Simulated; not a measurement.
# Nb2B3: the cost of one run

Computed with an electronic-structure code (DFT PBE, scalar-relativistic, plane waves, PAW, unless a step's input says otherwise).

## Step 1: The starting structure

It takes space group P4mm (No. 99, tetragonal). The conventional cell has a = 3.984 Å, b = 3.984 Å, c = 4.141 Å, α = 90.00°, β = 90.00°, γ = 90.00°. Nb (site symmetry 2mm) has 4 B at 2.02 to 2.11 Å as nearest neighbours. B (site symmetry 2mm) is surrounded by 2 Nb at 2.03 to 2.11 Å. B (site symmetry 4mm) is surrounded by 4 Nb at 2.02 Å.

Coordinates:

```cif
data_structure
_symmetry_space_group_name_H-M 'P4mm'
_symmetry_Int_Tables_number 99
_cell_length_a 3.9845
_cell_length_b 3.9845
_cell_length_c 4.1413
_cell_angle_alpha 90.000
_cell_angle_beta 90.000
_cell_angle_gamma 90.000
_cell_volume 65.75
loop_
_atom_site_label
_atom_site_type_symbol
_atom_site_symmetry_multiplicity
_atom_site_Wyckoff_symbol
_atom_site_fract_x
_atom_site_fract_y
_atom_site_fract_z
_atom_site_occupancy
Nb1 Nb 2 c 0.50000 0.00000 0.80928 1
B1 B 2 c 0.50000 0.00000 0.29898 1
B2 B 1 b 0.50000 0.50000 0.89133 1
```

A structure generator made this guess: random cell by space group and Wyckoff sites (P4mm, No. 99). Lengths come from tabulated atomic sizes and are only a guess.

## Step 2: Probe: one point on a coarse mesh

File input.yaml:

```yaml
crystal:
  lattice:
    - [3.98449902, 0.0, 0.0]
    - [0.0, 3.98449902, 0.0]
    - [0.0, 0.0, 4.14125053]
  atoms:
    - { symbol: Nb, position: [0.5, 0.0, 0.80927587] }
    - { symbol: Nb, position: [0.0, 0.5, 0.80927587] }
    - { symbol: B, position: [0.5, 0.0, 0.29898352] }
    - { symbol: B, position: [0.0, 0.5, 0.29898352] }
    - { symbol: B, position: [0.5, 0.5, 0.89132912] }
basis:
  ecutwfc: 420
kpoints:
  mp_grid: { grid: [4, 4, 4] }
hamiltonian:
  xc: pbe
scf:
  occupations: { method: gaussian, width: 0.1 }
  lower_state_search: "off"
output:
  forces: true
  stress: true
  eigenvalues: true
```

On the command line:

```console
> dft run input.yaml --threads 1 --pin off --max-ram 2560MiB --backend cpu --events-out ev --progress --plain --runs-dir out
```

**Question.** How long does this run take on 1 thread of Arm Neoverse V2, shared host, and how much memory does it need?

About 2.1 s, with a peak of 0.31 GiB.
